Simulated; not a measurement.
# AsPb: the cost of one run

Program: an electronic-structure code. Level of theory: DFT PBE, scalar-relativistic, plane waves, PAW. These are calculated values, not measurements.

## Step 1: Starting point

The structure is tetragonal, space group I4mm (No. 107). The conventional cell has a = 3.733 Å, b = 3.733 Å, c = 6.039 Å, α = 90.00°, β = 90.00°, γ = 90.00°. Ge (site symmetry 4mm) is surrounded by 5 As at 2.53 to 2.68 Å. As (site symmetry 4mm) is surrounded by 5 Ge at 2.53 to 2.68 Å.

Coordinates:

```xyz
2
Lattice="-1.8664 1.8664 3.0197 1.8664 -1.8664 3.0197 1.8664 1.8664 -3.0197" Properties=species:S:1:pos:R:3 pbc="T T T"
Ge    0.0000    0.0000   -0.0138
As    0.0000    0.0000    2.5142
```

This cell was relaxed beforehand with the same method: volume 21.04 Å³/atom, gap on the mesh none (metal).

## Step 2: Swap Ge → Pb

AsPb starts from the relaxed positions of GeAs, with all lengths scaled by 1.071 from the atoms' radii.

## Step 3: Probe: one point at the start (AsPb)

Input file input.yaml:

```yaml
crystal:
  lattice:
    - [-1.9995214671, 1.9995214671, 3.2351857359]
    - [1.9995214671, -1.9995214671, 3.2351857359]
    - [1.9995214671, 1.9995214671, -3.2351857359]
  atoms:
    - { symbol: Pb, position: [-0.0022875656, -0.0022875656, 0.0] }
    - { symbol: As, position: [0.4162875656, 0.4162875656, 0.0] }
basis:
  ecutwfc: 420
kpoints:
  mp_grid: { grid: [6, 6, 6] }
hamiltonian:
  xc: pbe
scf:
  occupations: { method: gaussian, width: 0.1 }
output:
  forces: true
  stress: true
  eigenvalues: true
```

**Question.** How long does this run take on 1 thread of an x86-64 CPU, shared host, and how much memory does it need?

About 1.4 s, with a peak of 0.4 GiB.
